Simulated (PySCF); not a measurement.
# BTe⁻ at other levels of theory, part 3 of 3

PySCF 2.14.0; each run moves one setting of the base script, with the edits that it forces. The steps go on from the part before.

### 4 MP2 (RHF)

Run 2 changes step after the SCF: none → mp2; SCF type: RKS → RHF; functional: revpbe → none (Hartree–Fock); frozen orbitals: none → 19.

File input.py:

```python
from pyscf import gto, scf, mp

mol = gto.M(
    atom='B 0 0 0; Te 0 0 2.235',
    basis='sto-3g',
    charge=-1,
    spin=0,
    verbose=4,
)
mf = scf.RHF(mol)
mf.kernel()
mp.MP2(mf, frozen=19).kernel()
mf.dip_moment()
print('orbital energies (hartree):', mf.mo_energy[..., max(0, mol.nelec[1]-3):mol.nelec[0]+3].round(4))
```

Run with:

```console
$ OMP_NUM_THREADS=1 python input.py
```

Standard output:

```text
[... 20 set-up lines left out, the same as in an earlier log ...]
******** <class 'pyscf.scf.hf.RHF'> ********
method = RHF
[... 14 set-up lines left out, the same as in an earlier log ...]
init E= -6550.8875630373
  HOMO = -0.348673539585842  LUMO = -0.00524779903883897  gap/eV = 9.34509
cycle= 1 E= -6571.09726333103  delta_E= -20.2  |g|= 0.435  |ddm|=  2.1
  HOMO = 0.133471232190407  LUMO = 0.358980248549604  gap/eV = 6.13641
cycle= 2 E= -6571.16962626901  delta_E= -0.0724  |g|= 0.455  |ddm|= 2.11
  HOMO = 0.0857584044475877  LUMO = 0.490660195941075  gap/eV = 11.01794
cycle= 3 E= -6571.26978205094  delta_E= -0.1  |g|= 0.0584  |ddm|= 0.814
  HOMO = 0.0575687686149122  LUMO = 0.524078115757612  gap/eV = 12.69437
cycle= 4 E= -6571.27403832667  delta_E= -0.00426  |g|= 0.0179  |ddm|= 0.286
  HOMO = 0.0617412424377195  LUMO = 0.516296031581069  gap/eV = 12.36907
cycle= 5 E= -6571.27441234746  delta_E= -0.000374  |g|= 0.00979  |ddm|= 0.0596
  HOMO = 0.063676014312138  LUMO = 0.514728214379923  gap/eV = 12.27376
cycle= 6 E= -6571.27456940087  delta_E= -0.000157  |g|= 0.000571  |ddm|= 0.0626
  HOMO = 0.0639190082740138  LUMO = 0.514339745533633  gap/eV = 12.25657
cycle= 7 E= -6571.27456990385  delta_E= -5.03e-07  |g|= 4.53e-05  |ddm|= 0.00359
  HOMO = 0.0639095576981509  LUMO = 0.514359717501266  gap/eV = 12.25737
cycle= 8 E= -6571.27456990669  delta_E= -2.84e-09  |g|= 5.5e-06  |ddm|= 0.000217
  HOMO = 0.0639072883632517  LUMO = 0.514362972731555  gap/eV = 12.25752
cycle= 9 E= -6571.27456990674  delta_E= -4.91e-11  |g|= 2.78e-07  |ddm|= 3.38e-05
  HOMO = 0.0639073664171608  LUMO = 0.514362900309149  gap/eV = 12.25752
Extra cycle  E= -6571.27456990673  delta_E= 7.28e-12  |g|= 1.64e-07  |ddm|= 9.62e-07
converged SCF energy = -6571.27456990673

******** <class 'pyscf.mp.mp2.RMP2'> ********
nocc = 10, nmo = 13
frozen orbitals 19
E(RMP2) = -6571.32475642378  E_corr = -0.0501865170463857
E(SCS-RMP2) = -6571.32651971494  E_corr = -0.0519498082132336
E_corr(same-spin) = -0.00954693720280291
E_corr(oppo-spin) = -0.0406395798435828

WARN: System has nonzero charge -1; the dipole moment is origin-dependent.
Location of origin: [0. 0. 0.]

Dipole moment(X, Y, Z, Debye):  0.00000, -0.00000, -9.04214
orbital energies (hartree): [0.0462 0.0639 0.0639 0.5144 0.5144 0.7018]
```

It took 0.84 s on 1 thread of Arm Neoverse V1, shared host.

Outcome: E(SCF) = -6571.274570 Eh, 9 cycles, E(MP2) − E(SCF) = -0.05019 Eh.

### 5 CASCI (RHF)

Run 3 changes step after the SCF: none → casci; SCF type: RKS → RHF; functional: revpbe → none (Hartree–Fock); active space: none → 4 electrons in 4 orbitals.

File input.py:

```python
from pyscf import gto, scf, mcscf

mol = gto.M(
    atom='B 0 0 0; Te 0 0 2.235',
    basis='sto-3g',
    charge=-1,
    spin=0,
    verbose=4,
)
mf = scf.RHF(mol)
mf.kernel()
mc = mcscf.CASCI(mf, 4, 4)
mc.kernel()
mc.analyze()
mf.dip_moment()
print('orbital energies (hartree):', mf.mo_energy[..., max(0, mol.nelec[1]-3):mol.nelec[0]+3].round(4))
```

Run with:

```console
$ OMP_NUM_THREADS=1 python input.py
```

Standard output:

```text
[... 36 set-up lines left out, the same as in an earlier log ...]
init E= -6550.8875630373
  HOMO = -0.348673539585842  LUMO = -0.00524779903883897  gap/eV = 9.34509
cycle= 1 E= -6571.09726333103  delta_E= -20.2  |g|= 0.435  |ddm|=  2.1
  HOMO = 0.133471232190407  LUMO = 0.358980248549604  gap/eV = 6.13641
cycle= 2 E= -6571.16962626901  delta_E= -0.0724  |g|= 0.455  |ddm|= 2.11
  HOMO = 0.0857584044475877  LUMO = 0.490660195941075  gap/eV = 11.01794
cycle= 3 E= -6571.26978205094  delta_E= -0.1  |g|= 0.0584  |ddm|= 0.814
  HOMO = 0.0575687686149122  LUMO = 0.524078115757612  gap/eV = 12.69437
cycle= 4 E= -6571.27403832667  delta_E= -0.00426  |g|= 0.0179  |ddm|= 0.286
  HOMO = 0.0617412424377195  LUMO = 0.516296031581069  gap/eV = 12.36907
cycle= 5 E= -6571.27441234746  delta_E= -0.000374  |g|= 0.00979  |ddm|= 0.0596
  HOMO = 0.063676014312138  LUMO = 0.514728214379923  gap/eV = 12.27376
cycle= 6 E= -6571.27456940087  delta_E= -0.000157  |g|= 0.000571  |ddm|= 0.0626
  HOMO = 0.0639190082740138  LUMO = 0.514339745533633  gap/eV = 12.25657
cycle= 7 E= -6571.27456990385  delta_E= -5.03e-07  |g|= 4.53e-05  |ddm|= 0.00359
  HOMO = 0.0639095576981509  LUMO = 0.514359717501266  gap/eV = 12.25737
cycle= 8 E= -6571.27456990669  delta_E= -2.84e-09  |g|= 5.5e-06  |ddm|= 0.000217
  HOMO = 0.0639072883632517  LUMO = 0.514362972731555  gap/eV = 12.25752
cycle= 9 E= -6571.27456990674  delta_E= -4.91e-11  |g|= 2.78e-07  |ddm|= 3.38e-05
  HOMO = 0.0639073664171608  LUMO = 0.514362900309149  gap/eV = 12.25752
Extra cycle  E= -6571.27456990673  delta_E= 7.28e-12  |g|= 1.64e-07  |ddm|= 9.62e-07
converged SCF energy = -6571.27456990673

******** <class 'pyscf.mcscf.casci.CASCI'> ********
CAS (2e+2e, 4o), ncore = 27, nvir = 1
natorb = False
canonicalization = True
sorting_mo_energy = False
******** <class 'pyscf.fci.direct_spin1.FCISolver'> ********
max. cycles = 200
conv_tol = 1e-08
davidson only = False
linear dependence = 1e-12
level shift = 0.001
max iter space = 12
nroots = 1
pspace_size = 400
spin = None
Density matrix diagonal elements [1.97943069 1.97943069 0.02056931 0.02056931]
CASCI converged
CASCI E = -6571.28514556049  E(CI) = -1.79162990972418  S^2 = 0.0000000
Natural occ [1.98166711 1.98166711 0.01833289 0.01833289]
Natural orbital (expansion on meta-Lowdin AOs) in CAS space
               #1        #2        #3        #4
0 B 1s          -0.00000  -0.00000  -0.00000  -0.00000
0 B 2s           0.00000   0.00000  -0.00000   0.00000
0 B 2px          0.31041   0.02897   0.05768  -0.94833
0 B 2py         -0.02897   0.31041   0.94833   0.05768
0 B 2pz         -0.00000  -0.00000   0.00000  -0.00000
1 Te 1s          0.00000   0.00000  -0.00000   0.00000
1 Te 2s         -0.00000  -0.00000   0.00000  -0.00000
1 Te 3s          0.00000   0.00000  -0.00000  -0.00000
1 Te 4s         -0.00000  -0.00000  -0.00000  -0.00000
1 Te 5s          0.00000   0.00000  -0.00000  -0.00000
1 Te 2px        -0.00151  -0.00014   0.00002  -0.00034
1 Te 2py         0.00014  -0.00151   0.00034   0.00002
1 Te 2pz        -0.00000  -0.00000   0.00000  -0.00000
1 Te 3px         0.00269   0.00025  -0.00009   0.00149
1 Te 3py        -0.00025   0.00269  -0.00149  -0.00009
1 Te 3pz         0.00000   0.00000   0.00000   0.00000
1 Te 4px        -0.01799  -0.00168   0.00033  -0.00539
1 Te 4py         0.00168  -0.01799   0.00539   0.00033
1 Te 4pz        -0.00000  -0.00000  -0.00000  -0.00000
1 Te 5px         0.94586   0.08828  -0.01892   0.31116
1 Te 5py        -0.08828   0.94586  -0.31116  -0.01892
1 Te 5pz         0.00000   0.00000  -0.00000   0.00000
1 Te 3dxy        0.00000   0.00000   0.00000  -0.00000
1 Te 3dyz        0.00001  -0.00013  -0.00043  -0.00003
1 Te 3dz^2      -0.00000  -0.00000   0.00000  -0.00000
1 Te 3dxz       -0.00013  -0.00001  -0.00003   0.00043
1 Te 3dx2-y2     0.00000  -0.00000  -0.00000   0.00000
1 Te 4dxy       -0.00000  -0.00000   0.00000  -0.00000
1 Te 4dyz       -0.00035   0.00371   0.01151   0.00070
1 Te 4dz^2       0.00000   0.00000  -0.00000   0.00000
1 Te 4dxz        0.00371   0.00035   0.00070  -0.01151
1 Te 4dx2-y2    -0.00000   0.00000   0.00000  -0.00000
<mo_coeff-mcscf|mo_coeff-hf>  1      1        1.00000000
<mo_coeff-mcscf|mo_coeff-hf>  2      2        1.00000000
<mo_coeff-mcscf|mo_coeff-hf>  3      3        1.00000000
<mo_coeff-mcscf|mo_coeff-hf>  4      4        0.40695009
<mo_coeff-mcscf|mo_coeff-hf>  4      5        0.91345039
<mo_coeff-mcscf|mo_coeff-hf>  5      4        0.91345039
<mo_coeff-mcscf|mo_coeff-hf>  5      5       -0.40695009
<mo_coeff-mcscf|mo_coeff-hf>  6      6        0.99999992
<mo_coeff-mcscf|mo_coeff-hf>  7      7        0.99999991
<mo_coeff-mcscf|mo_coeff-hf>  8      8        0.99951992
<mo_coeff-mcscf|mo_coeff-hf>  9      9        0.99951992
<mo_coeff-mcscf|mo_coeff-hf>  10     10       0.99999999
<mo_coeff-mcscf|mo_coeff-hf>  11     11       0.67625369
<mo_coeff-mcscf|mo_coeff-hf>  11     12       0.73666881
<mo_coeff-mcscf|mo_coeff-hf>  12     11       0.73666881
<mo_coeff-mcscf|mo_coeff-hf>  12     12      -0.67625369
<mo_coeff-mcscf|mo_coeff-hf>  13     13       0.54256962
<mo_coeff-mcscf|mo_coeff-hf>  13     14       0.84001084
<mo_coeff-mcscf|mo_coeff-hf>  14     13       0.84001084
<mo_coeff-mcscf|mo_coeff-hf>  14     14      -0.54256962
<mo_coeff-mcscf|mo_coeff-hf>  15     15       0.99999993
<mo_coeff-mcscf|mo_coeff-hf>  16     16       0.99999710
<mo_coeff-mcscf|mo_coeff-hf>  17     17       0.99999666
<mo_coeff-mcscf|mo_coeff-hf>  18     19       0.99752368
<mo_coeff-mcscf|mo_coeff-hf>  19     18       0.99752368
<mo_coeff-mcscf|mo_coeff-hf>  20     20       0.99999754
<mo_coeff-mcscf|mo_coeff-hf>  21     21       0.97324312
<mo_coeff-mcscf|mo_coeff-hf>  22     22       0.97324312
<mo_coeff-mcscf|mo_coeff-hf>  23     24       0.92381312
<mo_coeff-mcscf|mo_coeff-hf>  24     23       0.92381312
<mo_coeff-mcscf|mo_coeff-hf>  25     25       0.99764947
<mo_coeff-mcscf|mo_coeff-hf>  26     26       0.99309675
<mo_coeff-mcscf|mo_coeff-hf>  27     27       0.99544333
<mo_coeff-mcscf|mo_coeff-hf>  28     28       1.00000000
<mo_coeff-mcscf|mo_coeff-hf>  29     29       1.00000000
<mo_coeff-mcscf|mo_coeff-hf>  30     30       1.00000000
<mo_coeff-mcscf|mo_coeff-hf>  31     31       1.00000000
<mo_coeff-mcscf|mo_coeff-hf>  32     32       1.00000000
** Largest CI components **
  [alpha occ-orbitals] [beta occ-orbitals]            CI coefficient
  [0 1]                [0 1]                           0.988085304927
 ** Mulliken pop on meta-lowdin orthogonal AOs  **
 ** Mulliken pop  **
pop of  0 B 1s            1.99982
pop of  0 B 2s            1.81092
pop of  0 B 2px           0.20945
pop of  0 B 2py           0.20945
pop of  0 B 2pz           1.03431
pop of  1 Te 1s           2.00000
pop of  1 Te 2s           2.00000
pop of  1 Te 3s           1.99997
pop of  1 Te 4s           1.99999
pop of  1 Te 5s           1.87826
pop of  1 Te 2px          2.00000
pop of  1 Te 2py          2.00000
pop of  1 Te 2pz          2.00000
pop of  1 Te 3px          2.00000
pop of  1 Te 3py          2.00000
pop of  1 Te 3pz          1.99997
pop of  1 Te 4px          1.99994
pop of  1 Te 4py          1.99994
pop of  1 Te 4pz          1.99983
pop of  1 Te 5px          1.79088
pop of  1 Te 5py          1.79088
pop of  1 Te 5pz          1.27957
pop of  1 Te 3dxy         2.00000
pop of  1 Te 3dyz         2.00000
pop of  1 Te 3dz^2        2.00000
pop of  1 Te 3dxz         2.00000
pop of  1 Te 3dx2-y2      2.00000
pop of  1 Te 4dxy         2.00000
pop of  1 Te 4dyz         1.99974
pop of  1 Te 4dz^2        1.99737
pop of  1 Te 4dxz         1.99974
pop of  1 Te 4dx2-y2      2.00000
 ** Mulliken atomic charges  **
charge of    0B =     -0.26396
charge of    1Te =     -0.73604
Mulliken spin population analysis on meta-Lowdin AOs:
 ** Mulliken pop on meta-lowdin orthogonal AOs  **
 ** Mulliken pop  **
pop of  0 B 1s            0.00000
pop of  0 B 2s           -0.00000
pop of  0 B 2px           0.00000
pop of  0 B 2py           0.00000
pop of  0 B 2pz          -0.00000
pop of  1 Te 1s           0.00000
pop of  1 Te 2s          -0.00000
pop of  1 Te 3s           0.00000
pop of  1 Te 4s          -0.00000
pop of  1 Te 5s           0.00000
pop of  1 Te 2px          0.00000
pop of  1 Te 2py         -0.00000
pop of  1 Te 2pz         -0.00000
pop of  1 Te 3px          0.00000
pop of  1 Te 3py          0.00000
pop of  1 Te 3pz          0.00000
pop of  1 Te 4px         -0.00000
pop of  1 Te 4py          0.00000
pop of  1 Te 4pz          0.00000
pop of  1 Te 5px          0.00000
pop of  1 Te 5py         -0.00000
pop of  1 Te 5pz         -0.00000
pop of  1 Te 3dxy        -0.00000
pop of  1 Te 3dyz         0.00000
pop of  1 Te 3dz^2        0.00000
pop of  1 Te 3dxz         0.00000
pop of  1 Te 3dx2-y2     -0.00000
pop of  1 Te 4dxy         0.00000
pop of  1 Te 4dyz        -0.00000
pop of  1 Te 4dz^2       -0.00000
pop of  1 Te 4dxz         0.00000
pop of  1 Te 4dx2-y2     -0.00000
 ** Mulliken atomic charges  **
charge of    0B =      5.00000
charge of    1Te =     52.00000
spop of 0 B 1s          0.00000
spop of 0 B 2s         -0.00000
spop of 0 B 2px         0.00000
spop of 0 B 2py         0.00000
spop of 0 B 2pz        -0.00000
spop of 1 Te 1s         0.00000
spop of 1 Te 2s        -0.00000
spop of 1 Te 3s         0.00000
spop of 1 Te 4s        -0.00000
spop of 1 Te 5s         0.00000
spop of 1 Te 2px        0.00000
spop of 1 Te 2py       -0.00000
spop of 1 Te 2pz       -0.00000
spop of 1 Te 3px        0.00000
spop of 1 Te 3py        0.00000
spop of 1 Te 3pz        0.00000
spop of 1 Te 4px       -0.00000
spop of 1 Te 4py        0.00000
spop of 1 Te 4pz        0.00000
spop of 1 Te 5px        0.00000
spop of 1 Te 5py       -0.00000
spop of 1 Te 5pz       -0.00000
spop of 1 Te 3dxy      -0.00000
spop of 1 Te 3dyz       0.00000
spop of 1 Te 3dz^2      0.00000
spop of 1 Te 3dxz       0.00000
spop of 1 Te 3dx2-y2   -0.00000
spop of 1 Te 4dxy       0.00000
spop of 1 Te 4dyz      -0.00000
spop of 1 Te 4dz^2     -0.00000
spop of 1 Te 4dxz       0.00000
spop of 1 Te 4dx2-y2   -0.00000
Mulliken atomic spins:
spin of  0B =      0.00000
spin of  1Te =      0.00000

WARN: System has nonzero charge -1; the dipole moment is origin-dependent.
Location of origin: [0. 0. 0.]

Dipole moment(X, Y, Z, Debye):  0.00000, -0.00000, -9.04214
orbital energies (hartree): [0.0462 0.0639 0.0639 0.5144 0.5144 0.7018]
```

It took 0.89 s on 1 thread of Arm Neoverse V1, shared host.

This run: E(SCF) = -6571.274570 Eh, 9 cycles, E(CAS) − E(SCF) = -0.01058 Eh.

Natural occupations of the active orbitals: 1.98, 1.98, 0.02, 0.02. All lie within 0.1 of a whole number.

### 6 MP2 (RHF)

Run 4 changes step after the SCF: none → mp2; SCF type: RKS → RHF; functional: revpbe → none (Hartree–Fock).

File input.py:

```python
from pyscf import gto, scf, mp

mol = gto.M(
    atom='B 0 0 0; Te 0 0 2.235',
    basis='sto-3g',
    charge=-1,
    spin=0,
    verbose=4,
)
mf = scf.RHF(mol)
mf.kernel()
mp.MP2(mf).kernel()
mf.dip_moment()
print('orbital energies (hartree):', mf.mo_energy[..., max(0, mol.nelec[1]-3):mol.nelec[0]+3].round(4))
```

Run with:

```console
$ OMP_NUM_THREADS=1 python input.py
```

Standard output:

```text
[... 36 set-up lines left out, the same as in an earlier log ...]
init E= -6550.8875630373
  HOMO = -0.348673539585842  LUMO = -0.00524779903883897  gap/eV = 9.34509
cycle= 1 E= -6571.09726333103  delta_E= -20.2  |g|= 0.435  |ddm|=  2.1
  HOMO = 0.133471232190407  LUMO = 0.358980248549604  gap/eV = 6.13641
cycle= 2 E= -6571.16962626901  delta_E= -0.0724  |g|= 0.455  |ddm|= 2.11
  HOMO = 0.0857584044475877  LUMO = 0.490660195941075  gap/eV = 11.01794
cycle= 3 E= -6571.26978205094  delta_E= -0.1  |g|= 0.0584  |ddm|= 0.814
  HOMO = 0.0575687686149122  LUMO = 0.524078115757612  gap/eV = 12.69437
cycle= 4 E= -6571.27403832667  delta_E= -0.00426  |g|= 0.0179  |ddm|= 0.286
  HOMO = 0.0617412424377195  LUMO = 0.516296031581069  gap/eV = 12.36907
cycle= 5 E= -6571.27441234746  delta_E= -0.000374  |g|= 0.00979  |ddm|= 0.0596
  HOMO = 0.063676014312138  LUMO = 0.514728214379923  gap/eV = 12.27376
cycle= 6 E= -6571.27456940087  delta_E= -0.000157  |g|= 0.000571  |ddm|= 0.0626
  HOMO = 0.0639190082740138  LUMO = 0.514339745533633  gap/eV = 12.25657
cycle= 7 E= -6571.27456990385  delta_E= -5.03e-07  |g|= 4.53e-05  |ddm|= 0.00359
  HOMO = 0.0639095576981509  LUMO = 0.514359717501266  gap/eV = 12.25737
cycle= 8 E= -6571.27456990669  delta_E= -2.84e-09  |g|= 5.5e-06  |ddm|= 0.000217
  HOMO = 0.0639072883632517  LUMO = 0.514362972731555  gap/eV = 12.25752
cycle= 9 E= -6571.27456990674  delta_E= -4.91e-11  |g|= 2.78e-07  |ddm|= 3.38e-05
  HOMO = 0.0639073664171608  LUMO = 0.514362900309149  gap/eV = 12.25752
Extra cycle  E= -6571.27456990673  delta_E= 7.28e-12  |g|= 1.64e-07  |ddm|= 9.62e-07
converged SCF energy = -6571.27456990673

******** <class 'pyscf.mp.mp2.RMP2'> ********
nocc = 29, nmo = 32
E(RMP2) = -6571.32525634435  E_corr = -0.0506864376143561
E(SCS-RMP2) = -6571.32710758397  E_corr = -0.0525376772409364
E_corr(same-spin) = -0.00956082449572022
E_corr(oppo-spin) = -0.0411256131186359

WARN: System has nonzero charge -1; the dipole moment is origin-dependent.
Location of origin: [0. 0. 0.]

Dipole moment(X, Y, Z, Debye):  0.00000, -0.00000, -9.04214
orbital energies (hartree): [0.0462 0.0639 0.0639 0.5144 0.5144 0.7018]
```

Run time: 0.82 s. Hardware: 1 thread of Arm Neoverse V1, shared host.

This run: E(SCF) = -6571.274570 Eh, 9 cycles, E(MP2) − E(SCF) = -0.05069 Eh.

### 7 Side by side

This closing draws on all 3 parts.

| run | E(SCF) (hartree) | from base (eV) | cycles | gap (eV) | after the SCF |
| --- | --- | --- | --- | --- | --- |
| base | -6573.225868 | 0 | 9 | 3.14 | n/a |
| geometry optimisation | -6573.225868 | 0.0000 | 9 | 3.14 | bond 2.081 Å, -0.180 eV |
| MP2 (RHF) | -6571.274570 | not comparable | 9 | 12.26 | MP2 correlation -1.366 eV, core frozen |
| CASCI (RHF) | -6571.274570 | not comparable | 9 | 12.26 | CASCI correlation -0.288 eV |
| MP2 (RHF) | -6571.274570 | not comparable | 9 | 12.26 | MP2 correlation -1.379 eV |

SCF columns refer to the geometry typed in the script.

Wall time on 1 thread of Arm Neoverse V1, shared host, start-up included: base 1.6 s; geometry optimisation 8.8 s; MP2 (RHF) 0.84 s; CASCI (RHF) 0.89 s; MP2 (RHF) 0.82 s.

What this shows: The highest filled level of this anion is positive: the basis lacks diffuse functions or the electron is not bound, so these numbers hang on the basis. The dearest run is “geometry optimisation”, at 8.8 s against 1.6 s.
